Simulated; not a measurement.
# Sb3O: a trial structure relaxed, part 2 of 3

Where does Sb3O go from the start given, K3N type (P6_3/mcm, No. 193)?

DFT PBE, scalar-relativistic, plane waves, PAW. Earlier steps stand in the parts before.

## Step 3: A loose first relaxation

Contents of input.yaml:

```yaml
crystal:
  lattice:
    - [6.6288549521, 0.0, 0.0]
    - [-3.3144274761, 5.7407567865, 0.0]
    - [0.0, 0.0, 6.4537388938]
  atoms:
    - { symbol: Sb, position: [0.26, 0.0, 0.25] }
    - { symbol: Sb, position: [0.26, 0.26, 0.75] }
    - { symbol: Sb, position: [0.0, 0.26, 0.25] }
    - { symbol: Sb, position: [0.74, 0.0, 0.75] }
    - { symbol: Sb, position: [0.74, 0.74, 0.25] }
    - { symbol: Sb, position: [0.0, 0.74, 0.75] }
    - { symbol: O, position: [0.0, 0.0, 0.0] }
    - { symbol: O, position: [0.0, 0.0, 0.5] }
basis:
  ecutwfc: 420
kpoints:
  mp_grid: { grid: [3, 3, 4] }
hamiltonian:
  xc: pbe
scf:
  occupations: { method: gaussian, width: 0.1 }
  lower_state_search: "off"
output:
  forces: true
  stress: true
  eigenvalues: true
relax:
  adjacent_minimum: "off"
  f_tol: 0.04
  max_steps: 70
  cell: { stress_tol: 0.4 }
```

Run with:

```console
dft run input.yaml --threads 1 --pin off --max-ram 2560MiB --backend cpu --events-out ev --progress --plain --runs-dir out
```

Log:

```text
Warning: RAYON_NUM_THREADS=1 ignored (pool sized by the plan → 1); use --threads N
Engine: dft, x86_64-unknown-linux-gnu
Pseudopotentials: kind: paw
Pseudopotential: Sb, paw, valence charge 15, recommended cutoff 420 eV (normal), Sb.paw
Pseudopotential: O, paw, valence charge 6, recommended cutoff 420 eV (normal), O.paw
Functional definition: PBE
  parameter kappa = 0.804
  parameter beta = 0.06672455060314922
  exchange = pbe_x(kappa = kappa, mu = beta*pi^2/3)
  correlation = pbe_c(beta = beta)
Crystal: 8 atoms, lattice volume = 245.595 Å³
Basis set: ecut = 420 eV, 4809 PW (Γ), exchange–correlation on 90×90×90 points (8 copies of the dense FFT grid, shifted against one another)
Bands: 62, of which v1, the nominal top of the filled ones, is band 51 counted from 1 (50 counted from 0)
Symmetry: 24 space group operations
Space group: P63/mcm (ITA 193), of the structure as read, at distance tolerance 6.3e-5 Å
k-points: 9 of 36
Non-local potential: Sb, projectors of the file, l = 0: 2, l = 1: 2, l = 2: 2, l = 3: 2
Non-local potential: O, projectors of the file, l = 0: 2, l = 1: 2, l = 2: 1
PAW form: soft (Blöchl's): semilocal exchange-correlation on the pseudo side does not see the compensation charge
PAW one-centre angular grid: Sb, 590 points (default); XC on 64 Gauss nodes
PAW one-centre angular grid: O, 110 points (default); XC on 64 Gauss nodes
Initial density: superposition of atomic densities (neutral atoms: chi_scale 0, normalization atom), corrected by the library's trained network
Initial wavefunctions: pseudopotential atomic-orbital guess
Functional: x = pbe(κ = 0.804, μ = 0.2195149727645171), c = pbe(β = 0.06672455060314922)
SCF iter   1: F=—  HF=-40033.062692 eV  |F-HF|=—  |Δ(HF+E_count)|=         —  Δρ=6.30e-3  dr2=9.57e-2  ethr=1.77e-3  ⟨swp⟩=7.6  Hψ=2170  notcnv=0
preconditioner: auto → LDOS  [metal: Δε(μ)=0.114 eV  Ē_g=7.083 eV  σ=0.100 eV  W_gap=0.48  n_scr=58 (ndim 8)  ℏωp=14.6 eV  f_vac=0.050  D(μ)=5.84/eV (n_scr^D=28)  β→1.0]
SCF iter   2: F=—  HF=-40033.058725 eV  |F-HF|=—  |Δ(HF+E_count)|=   3.97e-3  Δρ=3.43e-3  dr2=3.84e-2  ethr=9.38e-5  ⟨swp⟩=2.0  Hψ=1169  notcnv=0  defer=37
SCF iter   3: F=—  HF=-40033.048712 eV  |F-HF|=—  |Δ(HF+E_count)|=   1.00e-2  Δρ=8.84e-4  dr2=3.34e-3  ethr=3.77e-5  ⟨swp⟩=2.0  Hψ=1030  notcnv=0  defer=37
SCF iter   4: F=—  HF=-40033.048013 eV  |F-HF|=—  |Δ(HF+E_count)|=   6.99e-4  Δρ=1.74e-4  dr2=1.19e-4  ethr=3.27e-6  ⟨swp⟩=2.0  Hψ=983  notcnv=0  defer=37
SCF iter   5: F=—  HF=-40033.048075 eV  |F-HF|=—  |Δ(HF+E_count)|=   6.22e-5  Δρ=5.71e-5  dr2=1.89e-5  ethr=1.17e-7  ⟨swp⟩=3.0  Hψ=1010  notcnv=0  defer=37
SCF iter   6: F=—  HF=-40033.048033 eV  |F-HF|=—  |Δ(HF+E_count)|=   4.20e-5  Δρ=1.77e-5  dr2=1.27e-6  ethr=1.85e-8  ⟨swp⟩=2.0  Hψ=684  notcnv=0  defer=37
SCF iter   7: F=-40033.048034 eV  HF=-40033.048034 eV  |F-HF|=3.22e-8  |Δ(HF+E_count)|=   6.44e-7  Δρ=3.81e-6  dr2=3.92e-8  ethr=9.80e-11  ⟨swp⟩=8.4  Hψ=2605  notcnv=0
SCF 1 converged in 7 iterations: F = -40033.048034 eV  dr2 = 3.92e-8
relax step   1: F+E_penalty+E_count = -40033.04803405 eV  Δ(F+E_penalty+E_count) = +0.000e0 eV  max|allowed force component| = 1.113e0 eV/Å  Δτ_max = 0.0000 Å  P = +2.910 GPa  Ω = 245.595 Å³  (7 SCF iters, dr2 threshold 1.00e-7 eV, accepted)
Crystal: 8 atoms, lattice volume = 232.917 Å³
Basis set: ecut = 420 eV, 4571 PW (Γ), exchange–correlation on 90×90×90 points (8 copies of the dense FFT grid, shifted against one another)
Initial density: handed on by an earlier stage of this run
Initial wavefunctions: those handed on with the density
iter 1 solved again at ethr=3.63e-4 eV; its pass at ethr=3.10e-3 eV (dr2=3.70e-1 eV) is discarded
SCF iter   1: F=—  HF=-40034.048632 eV  |F-HF|=—  |Δ(HF+E_count)|=         —  Δρ=1.03e-2  dr2=3.69e-1  ethr=3.63e-4  ⟨swp⟩=1.0  Hψ=3014  notcnv=0
preconditioner: auto → Kerker (q_TF=auto, 2.378 Å⁻¹)  [metal: Δε(μ)=0.086 eV  Ē_g=6.600 eV  σ=0.100 eV  W_gap=0.42  n_scr=58 (ndim 8)  ℏωp=15.0 eV  f_vac=0.007  D(μ)=8.61/eV (n_scr^D=70)]
SCF iter   2: F=—  HF=-40034.001249 eV  |F-HF|=—  |Δ(HF+E_count)|=   4.74e-2  Δρ=5.83e-3  dr2=1.38e-1  ethr=3.62e-4  ⟨swp⟩=2.0  Hψ=619  notcnv=0
preconditioner: auto → Resta (q_TF=auto, 2.378 Å⁻¹)  ε∞=6.2  [insulator: Δε(μ)=0.118 eV  Ē_g=6.606 eV  σ=0.100 eV  W_gap=0.55  n_scr=58 (ndim 8)  ℏωp=15.0 eV  f_vac=0.006  D(μ)=8.56/eV (n_scr^D=70)  ε∞_Penn≈6.2]
SCF iter   3: F=—  HF=-40033.973740 eV  |F-HF|=—  |Δ(HF+E_count)|=   2.75e-2  Δρ=9.30e-4  dr2=4.40e-3  ethr=1.35e-4  ⟨swp⟩=2.0  Hψ=730  notcnv=0
SCF iter   4: F=—  HF=-40033.973961 eV  |F-HF|=—  |Δ(HF+E_count)|=   2.21e-4  Δρ=2.96e-4  dr2=3.13e-4  ethr=4.32e-6  ⟨swp⟩=2.0  Hψ=732  notcnv=0
SCF iter   5: F=—  HF=-40033.974014 eV  |F-HF|=—  |Δ(HF+E_count)|=   5.28e-5  Δρ=1.09e-4  dr2=4.47e-5  ethr=3.06e-7  ⟨swp⟩=2.0  Hψ=1022  notcnv=0
SCF iter   6: F=—  HF=-40033.974019 eV  |F-HF|=—  |Δ(HF+E_count)|=   5.43e-6  Δρ=2.92e-5  dr2=2.45e-6  ethr=4.38e-8  ⟨swp⟩=3.0  Hψ=1064  notcnv=0
SCF iter   7: F=-40033.974022 eV  HF=-40033.974022 eV  |F-HF|=9.18e-8  |Δ(HF+E_count)|=   2.42e-6  Δρ=6.54e-6  dr2=1.28e-7  ethr=7.84e-10  ⟨swp⟩=6.7  Hψ=2109  notcnv=0
SCF 2 converged in 7 iterations: F = -40033.974022 eV  dr2 = 1.28e-7
relax step   2: F+E_penalty+E_count = -40033.97402194 eV  Δ(F+E_penalty+E_count) = -9.260e-1 eV  max|allowed force component| = 3.802e-1 eV/Å  Δτ_max = 0.1920 Å  P = -3.731 GPa  Ω = 232.917 Å³  energy of the carried Pulay correction = +9.710e-3 eV  (7 SCF iters, dr2 threshold 8.00e-7 eV, accepted)
Crystal: 8 atoms, lattice volume = 208.981 Å³
Basis set: ecut = 420 eV, 4001 PW (Γ), exchange–correlation on 90×90×90 points (8 copies of the dense FFT grid, shifted against one another)
iter 1 solved again at ethr=3.51e-4 eV; its pass at ethr=3.10e-3 eV (dr2=3.58e-1 eV) is discarded
SCF iter   1: F=—  HF=-40035.529626 eV  |F-HF|=—  |Δ(HF+E_count)|=         —  Δρ=9.65e-3  dr2=3.58e-1  ethr=3.51e-4  ⟨swp⟩=1.1  Hψ=2874  notcnv=0
preconditioner: auto → Resta (q_TF=auto, 2.421 Å⁻¹)  ε∞=6.5  [insulator: Δε(μ)=0.354 eV  Ē_g=6.767 eV  σ=0.100 eV  W_gap=0.72  n_scr=58 (ndim 8)  ℏωp=15.8 eV  f_vac=0.000  D(μ)=3.98/eV (n_scr^D=20)  ε∞_Penn≈6.5]
SCF iter   2: F=—  HF=-40035.480801 eV  |F-HF|=—  |Δ(HF+E_count)|=   4.88e-2  Δρ=4.77e-3  dr2=9.44e-2  ethr=3.51e-4  ⟨swp⟩=2.0  Hψ=643  notcnv=0
SCF iter   3: F=—  HF=-40035.465934 eV  |F-HF|=—  |Δ(HF+E_count)|=   1.49e-2  Δρ=7.39e-4  dr2=1.82e-3  ethr=9.26e-5  ⟨swp⟩=2.0  Hψ=735  notcnv=0
SCF iter   4: F=—  HF=-40035.466190 eV  |F-HF|=—  |Δ(HF+E_count)|=   2.56e-4  Δρ=2.33e-4  dr2=1.27e-4  ethr=1.79e-6  ⟨swp⟩=2.0  Hψ=765  notcnv=0
SCF iter   5: F=—  HF=-40035.466161 eV  |F-HF|=—  |Δ(HF+E_count)|=   2.96e-5  Δρ=6.72e-5  dr2=1.19e-5  ethr=1.24e-7  ⟨swp⟩=2.1  Hψ=971  notcnv=0
SCF iter   6: F=—  HF=-40035.466162 eV  |F-HF|=—  |Δ(HF+E_count)|=   9.81e-7  Δρ=1.73e-5  dr2=8.49e-7  ethr=1.16e-8  ⟨swp⟩=2.3  Hψ=818  notcnv=0
SCF iter   7: F=-40035.466162 eV  HF=-40035.466162 eV  |F-HF|=4.88e-9  |Δ(HF+E_count)|=   4.58e-7  Δρ=4.18e-6  dr2=4.52e-8  ethr=7.84e-10  ⟨swp⟩=7.0  Hψ=2115  notcnv=0
SCF 3 converged in 7 iterations: F = -40035.466162 eV  dr2 = 4.52e-8
relax step   3: F+E_penalty+E_count = -40035.46616215 eV  Δ(F+E_penalty+E_count) = -1.492e0 eV  max|allowed force component| = 8.883e-1 eV/Å  Δτ_max = 0.1708 Å  P = -5.040 GPa  Ω = 208.981 Å³  energy of the carried Pulay correction = +2.953e-2 eV  (7 SCF iters, dr2 threshold 8.00e-7 eV, accepted)
[... 12 lines left out ...]
relax step   4: F+E_penalty+E_count = -40036.53466027 eV  Δ(F+E_penalty+E_count) = -1.068e0 eV  max|allowed force component| = 1.314e-1 eV/Å  Δτ_max = 0.1909 Å  P = -2.373 GPa  Ω = 186.008 Å³  energy of the carried Pulay correction = +5.062e-2 eV  (6 SCF iters, dr2 threshold 8.00e-7 eV, accepted)
[... 12 lines left out ...]
relax step   5: F+E_penalty+E_count = -40036.99419729 eV  Δ(F+E_penalty+E_count) = -4.595e-1 eV  max|allowed force component| = 1.474e-2 eV/Å  Δτ_max = 0.0548 Å  P = -1.793 GPa  Ω = 179.114 Å³  energy of the carried Pulay correction = +5.740e-2 eV  (6 SCF iters, dr2 threshold 8.00e-7 eV, accepted)
[... 12 lines left out ...]
relax step   6: F+E_penalty+E_count = -40037.35546972 eV  Δ(F+E_penalty+E_count) = -3.613e-1 eV  max|allowed force component| = 2.919e-2 eV/Å  Δτ_max = 0.0284 Å  P = -1.473 GPa  Ω = 174.149 Å³  energy of the carried Pulay correction = +6.242e-2 eV  (6 SCF iters, dr2 threshold 8.00e-7 eV, accepted)
[... 13 lines left out ...]
relax step   7: F+E_penalty+E_count = -40037.49991900 eV  Δ(F+E_penalty+E_count) = -1.444e-1 eV  max|allowed force component| = 2.627e-1 eV/Å  Δτ_max = 0.0325 Å  P = +0.128 GPa  Ω = 167.935 Å³  energy of the carried Pulay correction = +6.887e-2 eV  (6 SCF iters, dr2 threshold 8.00e-7 eV, accepted)
[... 12 lines left out ...]
relax step   8: F+E_penalty+E_count = -40037.52135231 eV  Δ(F+E_penalty+E_count) = -2.143e-2 eV  max|allowed force component| = 4.362e-3 eV/Å  Δτ_max = 0.0308 Å  P = +0.058 GPa  Ω = 168.767 Å³  energy of the carried Pulay correction = +6.799e-2 eV  (6 SCF iters, dr2 threshold 8.00e-7 eV, accepted)
Basis set: ecut = 420 eV, 3295 PW (Γ), exchange–correlation on 80×80×80 points (8 copies of the dense FFT grid, shifted against one another)
Initial wavefunctions: pseudopotential atomic-orbital guess (no wavefunctions were taken with the density)
iter 1 solved again at ethr=4.81e-7 eV; its pass at ethr=3.10e-3 eV (dr2=4.91e-4 eV) is discarded
SCF iter   1: F=—  HF=-40037.501864 eV  |F-HF|=—  |Δ(HF+E_count)|=         —  Δρ=4.63e-4  dr2=4.75e-5  ethr=4.81e-7  ⟨swp⟩=3.0  Hψ=3426  notcnv=0
preconditioner: auto → Kerker (q_TF=auto, 2.509 Å⁻¹)  [metal: Δε(μ)=0.085 eV  Ē_g=8.863 eV  σ=0.100 eV  W_gap=0.41  n_scr=46 (ndim 8)  ℏωp=18.5 eV  f_vac=0.000  D(μ)=2.51/eV (n_scr^D=8)]
SCF iter   2: F=—  HF=-40037.501928 eV  |F-HF|=—  |Δ(HF+E_count)|=   6.43e-5  Δρ=2.34e-4  dr2=1.03e-5  ethr=4.66e-8  ⟨swp⟩=2.0  Hψ=740  notcnv=0
SCF iter   3: F=—  HF=-40037.501958 eV  |F-HF|=—  |Δ(HF+E_count)|=   2.96e-5  Δρ=2.70e-5  dr2=3.53e-7  ethr=1.01e-8  ⟨swp⟩=2.0  Hψ=750  notcnv=0
SCF iter   4: F=—  HF=-40037.501955 eV  |F-HF|=—  |Δ(HF+E_count)|=   2.95e-6  Δρ=2.44e-6  dr2=1.17e-8  ethr=3.46e-10  ⟨swp⟩=2.0  Hψ=745  notcnv=0
iter 5 did not close the SCF: its close was put off for the readings that it lacked (scf_convergence_deferred on its scf_iter line)
SCF iter   5: F=-40037.501955 eV  HF=-40037.501955 eV  |F-HF|=5.46e-10  |Δ(HF+E_count)|=   1.61e-9  Δρ=1.01e-6  dr2=1.58e-9  ethr=1.14e-11  ⟨swp⟩=2.7  Hψ=1003  notcnv=0
SCF iter   6: F=-40037.501955 eV  HF=-40037.501955 eV  |F-HF|=2.91e-11  |Δ(HF+E_count)|=  4.15e-10  Δρ=1.93e-7  dr2=6.60e-11  ethr=1.55e-12  ⟨swp⟩=1.9  Hψ=1675  notcnv=0
SCF 9 converged in 6 iterations: F = -40037.501955 eV  dr2 = 6.60e-11
relax step   9: F+E_penalty+E_count = -40037.50195462 eV  Δ(F+E_penalty+E_count) = +1.940e-2 eV  max|allowed force component| = 5.562e-3 eV/Å  Δτ_max = 0.0000 Å  P = -0.108 GPa  Ω = 168.767 Å³  stress off target by 3.38e-1 GPa  SCF on the basis re-selected at this cell (its energy is not comparable with the rows above)  (6 SCF iters)
basis re-selected at this cell: Δ(F+E_penalty+E_count) = +1.940e-2 eV, ΔP = -0.166 GPa vs the last step (what re-selecting the basis moved, of the pressure what is left beyond the Pulay correction that the steps carried, after the strain that the cell walked since its last selection, with what the two solves' SCF thresholds leave and, on support functions, any second-order correction that the steps lacked; it is no measure of the basis error at this ecutwfc). The dense FFT grid was sized anew with the basis: this SCF ran on 40×40×40 points, the steps before it on 45×45×45, so part of this shift can come from that change (see relax.cell in the input reference). This SCF's stress stands 3.38e-1 GPa from its target on what of the cell is left free (relax.cell.stress_tol is 4.00e-1 GPa) and its largest allowed force component is 5.56e-3 eV/Å (relax.f_tol is 4.00e-2 eV/Å): within both
SCF converged after 6 iterations
Free energy (F): -40037.501955 eV
Harris-Foulkes:  -40037.501955 eV  (|F-HF|=2.91e-11)
Internal energy: -40037.489417 eV  (E = F + TS)
E sigma→0 (E₀):  -40037.495686 eV
Entropy (-TS):   -0.012538 eV (-1.567 meV/atom)
Fermi energy:    11.739551 eV
--- Per-component energies (eV) ---
  E_band       = -810.511715
  E_kinetic    = 1584.665341
  E_local      = -8939.578634  (includes V_loc(G=0)·N_el)
  E_nonlocal   = 2264.386385
  E_hartree    = 4034.947779
  E_xc         = -978.656689
  E_vxc        = -766.195558  (∫ρ·V_xc dr)
  E_paw        = -27759.701584  (= ΣΔE_a)
  E_vpaw       = -3023.688533  (= ΣTr[D̂ρ^β])
  E_aug_tail   = 0.004598  (compensation charges beyond the density's cutoff)
  E_ewald      = -10243.556612
  E_smearing   = -0.012538  (= −TS)
  E_closure    = 0.000000  (closes the sum)
  Σ components = -40037.501955   (vs F -40037.501955, Δ=0.00e0)
--- Forces (eV/Å), atoms counted from 1 ---
  atom   1  Sb    -0.00556196    -0.00000000     0.00000000
  atom   2  Sb    -0.00278098    -0.00481680     0.00000000
  atom   3  Sb     0.00278098    -0.00481680     0.00000000
  atom   4  Sb     0.00556196     0.00000000     0.00000000
  atom   5  Sb     0.00278098     0.00481680    -0.00000000
  atom   6  Sb    -0.00278098     0.00481680    -0.00000000
  atom   7  O      0.00000000    -0.00000000     0.00000000
  atom   8  O      0.00000000     0.00000000     0.00000000
  max |Σ_I F_I| component: 1.08e-17 eV/Å
--- Stress (GPa, compression-positive) ---
        0.006667      -0.000000       0.000000
       -0.000000       0.006667       0.000000
        0.000000       0.000000      -0.337618
  P = ⅓ Tr σ = -0.1081 GPa (-1.081 kbar)
--- Band table (eV; the first three rows and the last of 9) ---
  k-point 0: bands = ["-17.5227", "-17.4972", "-17.4964", "-17.4964", "-17.4904", "-17.4904", "-17.4890", "-17.4770", "-17.4770", "-17.4640", "-17.4640", "-17.4580", "-17.4574", "-17.4574", "-17.4467", "-17.4467", "-17.4410", "-17.4364", "-17.4297", "-17.4198", "-17.4085", "-17.4085", "-17.4059", "-17.4059", "-17.3971", "-17.3936", "-17.3936", "-17.3878", "-17.3665", "-17.3665", "-6.7612", "-5.8773", "-0.0132", "2.1658", "3.2375", "3.2375", "3.4446", "3.4446", "6.9261", "6.9531", "7.0259", "7.4755", "7.4755", "8.3793", "8.3793", "9.6318", "9.7805", "9.7805", "10.0691", "10.5849", "10.5849", "11.5389", "11.5389", "11.8155", "14.5483", "14.5483", "15.1071", "15.4213", "15.4213", "15.9067", "17.2221", "17.5906"]
  k-point 1: bands = ["-17.5148", "-17.5032", "-17.5032", "-17.4981", "-17.4889", "-17.4889", "-17.4856", "-17.4832", "-17.4832", "-17.4693", "-17.4693", "-17.4529", "-17.4529", "-17.4479", "-17.4471", "-17.4427", "-17.4427", "-17.4394", "-17.4313", "-17.4163", "-17.4046", "-17.4046", "-17.4003", "-17.3991", "-17.3991", "-17.3981", "-17.3936", "-17.3936", "-17.3687", "-17.3687", "-6.6459", "-6.0233", "0.2195", "1.7228", "3.3920", "3.3920", "3.5641", "3.5641", "6.4889", "6.8401", "6.8401", "7.3174", "7.3397", "7.3397", "8.7163", "8.8478", "9.3281", "10.4921", "10.4921", "11.2022", "11.2022", "12.5268", "12.5268", "12.6258", "14.7445", "14.7445", "14.9996", "15.2608", "15.7417", "15.7417", "16.3879", "17.1500"]
  k-point 2: bands = ["-17.5026", "-17.5026", "-17.5025", "-17.5025", "-17.5025", "-17.5025", "-17.4762", "-17.4762", "-17.4762", "-17.4762", "-17.4702", "-17.4702", "-17.4453", "-17.4453", "-17.4453", "-17.4453", "-17.4356", "-17.4356", "-17.4227", "-17.4227", "-17.4082", "-17.4082", "-17.4006", "-17.4006", "-17.4006", "-17.4006", "-17.3784", "-17.3784", "-17.3784", "-17.3784", "-6.3498", "-6.3498", "0.8720", "0.8720", "3.6421", "3.6421", "3.6421", "3.6421", "6.4913", "6.4913", "6.4913", "6.4913", "7.3324", "7.3324", "8.1500", "8.1500", "11.1323", "11.1323", "11.1323", "11.1323", "11.6825", "11.6825", "13.9778", "13.9778", "14.6333", "14.6333", "14.6333", "14.6333", "16.2934", "16.2934", "16.2934", "16.2934"]
  k-point 8: bands = ["-17.5133", "-17.5133", "-17.5038", "-17.5038", "-17.5038", "-17.5038", "-17.4861", "-17.4861", "-17.4713", "-17.4713", "-17.4713", "-17.4713", "-17.4514", "-17.4514", "-17.4514", "-17.4514", "-17.4343", "-17.4343", "-17.4102", "-17.4102", "-17.4102", "-17.4102", "-17.3975", "-17.3975", "-17.3844", "-17.3844", "-17.3779", "-17.3779", "-17.3779", "-17.3779", "-6.3223", "-6.3223", "1.6865", "1.6865", "1.6865", "1.6865", "3.3326", "3.3326", "7.3570", "7.3570", "7.3570", "7.3570", "7.7205", "7.7205", "10.1598", "10.1598", "10.1598", "10.1598", "11.0432", "11.0432", "12.5868", "12.5868", "12.5868", "12.5868", "13.8648", "13.8648", "14.7862", "14.7862", "15.5620", "15.5620", "15.5620", "15.5620"]
--- Relaxed structure (8 steps of the walk, 8 accepted, 1 SCFs on fresh bases) ---
  F+E_penalty+E_count = -40037.50195462 eV   max|allowed force component| = 5.562e-3 eV/Å   (the final SCF, on the basis selected at the relaxed cell)
  cell:  # Å, volume = 168.7668 Å³
    - [5.88655284899939, 2.5634951780534555e-11, 2.3104521533136447e-33]
    - [-2.9432764245218954, 5.0979043079403175, 1.3948056150604074e-34]
    - [1.455504717855853e-33, 1.4555047178558526e-33, 5.623858886722577]
  atoms:
    - { symbol: Sb, position: [0.3563318998061785, 6.487593687603935e-18, 0.24999999999999994] }
    - { symbol: Sb, position: [0.3563318998061784, 0.3563318998061784, 0.7499999999999998] }
    - { symbol: Sb, position: [-9.75036161830107e-35, 0.3563318998061784, 0.24999999999999994] }
    - { symbol: Sb, position: [0.6436681001938216, 9.157377441757228e-19, 0.7499999999999998] }
    - { symbol: Sb, position: [0.6436681001938214, 0.6436681001938213, 0.24999999999999994] }
    - { symbol: Sb, position: [-5.551115123125783e-17, 0.6436681001938215, 0.7499999999999998] }
    - { symbol: O, position: [1.3601588968480495e-18, 3.7016657160365855e-18, 8.250091788708094e-34] }
    - { symbol: O, position: [1.3601588968480481e-18, 3.7016657160365855e-18, 0.4999999999999999] }
```

Wall time 36 s (1 thread of Intel Xeon 6975P-C (Granite Rapids), shared host); peak memory 0.56 GiB.

The steps of the relaxation:

| step | energy from step 1 (eV/cell) | largest force component (eV/Å) | pressure (GPa) | volume (Å³) |
| --- | --- | --- | --- | --- |
| 1 | 0.0000 | 1.1133 | 2.91 | 245.59 |
| 2 | -0.9260 | 0.3802 | -3.73 | 232.92 |
| 3 | -2.4181 | 0.8883 | -5.04 | 208.98 |
| 4 | -3.4866 | 0.1314 | -2.37 | 186.01 |
| 5 | -3.9462 | 0.0147 | -1.79 | 179.11 |
| 6 | -4.3074 | 0.0292 | -1.47 | 174.15 |
| 7 | -4.4519 | 0.2627 | 0.13 | 167.94 |
| 8 | -4.4733 | 0.0044 | 0.06 | 168.77 |
| 9 | -4.4539 | 0.0056 | -0.11 | 168.77 |

Step 1 is the start. Step 9 repeats the geometry before it on a plane-wave basis chosen anew for that cell, so its energy need not be comparable with the rows above.

|  | before | after | change |
| --- | --- | --- | --- |
| a (Å) | 6.629 | 5.887 | -11.2 % |
| b (Å) | 6.629 | 5.887 | -11.2 % |
| c (Å) | 6.454 | 5.624 | -12.9 % |
| volume (Å³/atom) | 30.70 | 21.10 | -31.3 % |
| shortest distance (Å) | 2.361 | 2.525 | +7.0 % |
| space group (0.01 Å) | P6_3/mcm | P6_3/mcm | same |

The run keeps the 24 symmetry operations of the start, so it could not have lowered the symmetry.

(Part 2 of 3 ends here.)
